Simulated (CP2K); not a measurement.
# PM3 run of Si2H2OF2 (SMILES F[Si]1(F)O[SiH2]1)

Aim: the vertical singlet–triplet gap of Si2H2OF2 at PM3, from 2 runs. 

The calculation is run with CP2K 2026.2.

3 further runs of the same task are left out: 3 set aside as unsound or not needed.

**1. The structure to begin with**

Si2H2OF2: 7 atoms, total charge 0, spin state singlet. As SMILES, `F[Si]1(F)O[SiH2]1`. The shape is that of a PBE0-D4/def2-TZVP optimisation.

Bond lengths: F1–Si2 1.578 Å, Si2–F3 1.578 Å, Si2–O4 1.648 Å, Si2–Si5 2.174 Å, O4–Si5 1.718 Å, Si5–H6 1.482 Å, Si5–H7 1.482 Å. Some angles: F1–Si2–F3 105.1°, F1–Si2–O4 114.7°, F1–Si2–Si5 127.3°, F3–Si2–O4 114.7°, F3–Si2–Si5 127.3°, O4–Si2–Si5 51.2°, Si2–O4–Si5 80.4°, Si2–Si5–O4 48.4°, Si2–Si5–H6 124.7°, Si2–Si5–H7 124.7°.

**2. A single-point energy at PM3**

job.inp

```
&GLOBAL
   PROJECT_NAME job
   RUN_TYPE ENERGY
   PRINT_LEVEL MEDIUM
&END GLOBAL

&FORCE_EVAL
   METHOD Quickstep
   &DFT
      &QS
         METHOD PM3
         EPS_DEFAULT 1.0E-10
         &SE
            &COULOMB
               CUTOFF [angstrom] 50
               RC_RANGE [angstrom] 0
            &END COULOMB
            &EXCHANGE
               CUTOFF [angstrom] 50
               RC_RANGE [angstrom] 0
            &END EXCHANGE
         &END SE
      &END QS
      &POISSON
         PERIODIC NONE
         POISSON_SOLVER ANALYTIC
      &END POISSON
      &SCF
         SCF_GUESS ATOMIC
         EPS_SCF 1.0E-06
         MAX_SCF 150
         ADDED_MOS 8
         &DIAGONALIZATION
            ALGORITHM STANDARD
         &END DIAGONALIZATION
         &MIXING
            METHOD DIRECT_P_MIXING
            ALPHA 0.4
         &END MIXING
      &END SCF
      &PRINT
         &MOMENTS
            PERIODIC F
            REFERENCE COM
            MAX_MOMENT 1
         &END MOMENTS
         &MO ON
            ENERGIES T
            OCCUPATION_NUMBERS T
            NDIGITS 6
            &EACH
               QS_SCF 0
            &END EACH
            ADD_LAST NUMERIC
         &END MO
         &HIRSHFELD OFF
         &END HIRSHFELD
      &END PRINT
   &END DFT
   &SUBSYS
      &CELL
         ABC 11.9 14.5 13.2
         PERIODIC NONE
      &END CELL
      &COORD
         F      0.424200    -1.612100     1.693800
         Si     0.037900    -1.026000     0.280100
         F     -0.194200    -2.288000    -0.639100
         O      1.103500     0.077900    -0.322100
         Si    -0.304800     1.058600    -0.232800
         H     -0.202300     2.188800     0.720000
         H     -0.802800     1.532800    -1.545500
      &END COORD
      &TOPOLOGY
         &CENTER_COORDINATES
         &END CENTER_COORDINATES
      &END TOPOLOGY
   &END SUBSYS
&END FORCE_EVAL
```

The run is started by

```sh
$ OMP_NUM_THREADS=1 cp2k.psmp -i job.inp > job.out 2>&1
```

The program printed:

```text
CP2K| version string:                                       CP2K version 2026.2
[...]
 GLOBAL| Method name                                                        CP2K
[...]
 GLOBAL| Run type                                                         ENERGY
[...]
 *** WARNING in qs_environment.F:2210 :: More added MOs requested than     ***
 *** available. The full set of unoccupied MOs will be used. Use           ***
 *** 'ADDED_MOS -1' to always use all available MOs and to get rid of this ***
[...]
                             - Atoms:                                          7
[...]
                             - Spherical basis functions:                     22
[...]
 Number of electrons:                                                         30
[...]
     1 P_Mix/Diag. 0.40E+00    0.0     0.73396450       -45.7063875819 -4.57E+01
[...]
    18 DIIS/Diag.  0.23E-06    0.0     0.00000093       -49.7623235204 -6.05E-12
  *** SCF run converged in    18 steps ***
  Core-core repulsion energy [eV]:                           1765.16183438725579
  Core Hamiltonian energy [eV]:                             -2313.00975328333789
  Two-electron integral energy [eV]:                        -1612.50753602345912
  Electronic energy [eV]:                                   -3119.26352129506722
  Total energy [eV]:                                        -1354.10168690781165
  Atomic reference energy [eV]:                              1344.23981524049077
  Heat of formation [kcal/mol]:                              -227.42018131476138
[...]
 SE_DIPOLE| Moment [Debye]          2.01758170      -0.64613008      -0.34759839
 SE_DIPOLE| Derivative [a.u.]       0.00000000       0.00000000       0.00000000
 ENERGY| Total FORCE_EVAL ( QS ) energy [hartree]            -49.762323520402475
[...]
```

It took 0.22 s on 1 thread of Arm Neoverse V2, shared host.

**3. The triplet at the same level**

calc.inp

```
&GLOBAL
  PROJECT_NAME calc
  RUN_TYPE ENERGY
  PRINT_LEVEL MEDIUM
&END GLOBAL

&FORCE_EVAL
  METHOD Quickstep
  &DFT
    MULTIPLICITY 3
    UKS T
    # Quickstep
    &QS
      METHOD PM3
      EPS_DEFAULT 1.0E-10
      &SE
        &COULOMB
          CUTOFF [angstrom] 50
          RC_RANGE [angstrom] 0
        &END COULOMB
        &EXCHANGE
          CUTOFF [angstrom] 50
          RC_RANGE [angstrom] 0
        &END EXCHANGE
      &END SE
    &END QS
    &POISSON
      PERIODIC NONE
      POISSON_SOLVER ANALYTIC
    &END POISSON
    &SCF
      SCF_GUESS ATOMIC
      EPS_SCF 1.0E-06
      MAX_SCF 150
      ADDED_MOS 8
      &DIAGONALIZATION
        ALGORITHM STANDARD
      &END DIAGONALIZATION
      &MIXING
        METHOD DIRECT_P_MIXING
        ALPHA 0.4
      &END MIXING
    &END SCF
    &PRINT
      &MOMENTS
        PERIODIC F
        REFERENCE COM
        MAX_MOMENT 1
      &END MOMENTS
      &MO ON
        ENERGIES T
        OCCUPATION_NUMBERS T
        NDIGITS 6
        &EACH
          QS_SCF 0
        &END EACH
        ADD_LAST NUMERIC
      &END MO
      &HIRSHFELD OFF
      &END HIRSHFELD
    &END PRINT
  &END DFT
  # atoms, cell and kinds
  &SUBSYS
    # box in angstrom
    &CELL
      ABC 11.9 14.5 13.2
      PERIODIC NONE
    &END CELL
    &COORD
      F      0.424200    -1.612100     1.693800
      Si     0.037900    -1.026000     0.280100
      F     -0.194200    -2.288000    -0.639100
      O      1.103500     0.077900    -0.322100
      Si    -0.304800     1.058600    -0.232800
      H     -0.202300     2.188800     0.720000
      H     -0.802800     1.532800    -1.545500
    &END COORD
    &TOPOLOGY
      &CENTER_COORDINATES
      &END CENTER_COORDINATES
    &END TOPOLOGY
  &END SUBSYS
&END FORCE_EVAL
```

The run is started by

```sh
$ OMP_NUM_THREADS=1 cp2k.psmp -i calc.inp > calc.out 2>&1
```

The program printed:

```text
CP2K| version string:                                       CP2K version 2026.2
[...]
 GLOBAL| Method name                                                        CP2K
[...]
 GLOBAL| Run type                                                         ENERGY
[...]
 *** WARNING in qs_environment.F:2210 :: More added MOs requested than     ***
 *** available. The full set of unoccupied MOs will be used. Use           ***
 *** 'ADDED_MOS -1' to always use all available MOs and to get rid of this ***
[...]
                             - Atoms:                                          7
[...]
                             - Spherical basis functions:                     22
[...]
 Number of electrons:                                                         16
[...]
     1 P_Mix/Diag. 0.40E+00    0.0     0.38440474       -45.7063875819 -4.57E+01
[...]
    20 DIIS/Diag.  0.16E-06    0.0     0.00000056       -49.7411956595 -1.09E-11
  *** SCF run converged in    20 steps ***
  Core-core repulsion energy [eV]:                           1765.16183438725579
  Core Hamiltonian energy [eV]:                             -2306.54423471610244
  Two-electron integral energy [eV]:                        -1624.28873648912440
  Electronic energy [eV]:                                   -3118.68860296066487
  Total energy [eV]:                                        -1353.52676857340907
  Atomic reference energy [eV]:                              1344.23981524049077
  Heat of formation [kcal/mol]:                              -214.16224851441453
[...]
 SE_DIPOLE| Moment [Debye]          0.78080682      -1.20177776       0.14103763
 SE_DIPOLE| Derivative [a.u.]       0.00000000       0.00000000       0.00000000
 ENERGY| Total FORCE_EVAL ( QS ) energy [hartree]            -49.741195659451591
[...]
```

Wall time 0.22 s (1 thread of Arm Neoverse V2, shared host).

**4. Summary of results**

Level: PM3.

```
                                        quantity            value
                           singlet: total energy     -49.76232 Eh
                          singlet: dipole moment           2.15 D
                            singlet: HOMO energy         -8.09 eV
                            singlet: LUMO energy         -1.91 eV
                          singlet: HOMO–LUMO gap          6.19 eV
                      singlet: heat of formation  -227.4 kcal/mol
                           triplet: total energy     -49.74120 Eh
                          triplet: dipole moment           1.44 D
     triplet: HOMO energy (highest over α and β)         -7.46 eV
      triplet: LUMO energy (lowest over α and β)         -2.45 eV
                      triplet: heat of formation  -214.2 kcal/mol
vertical energy of the triplet above the singlet         0.575 eV
```

In words: At this shape the triplet lies 0.57 eV (13.3 kcal/mol) above the singlet.
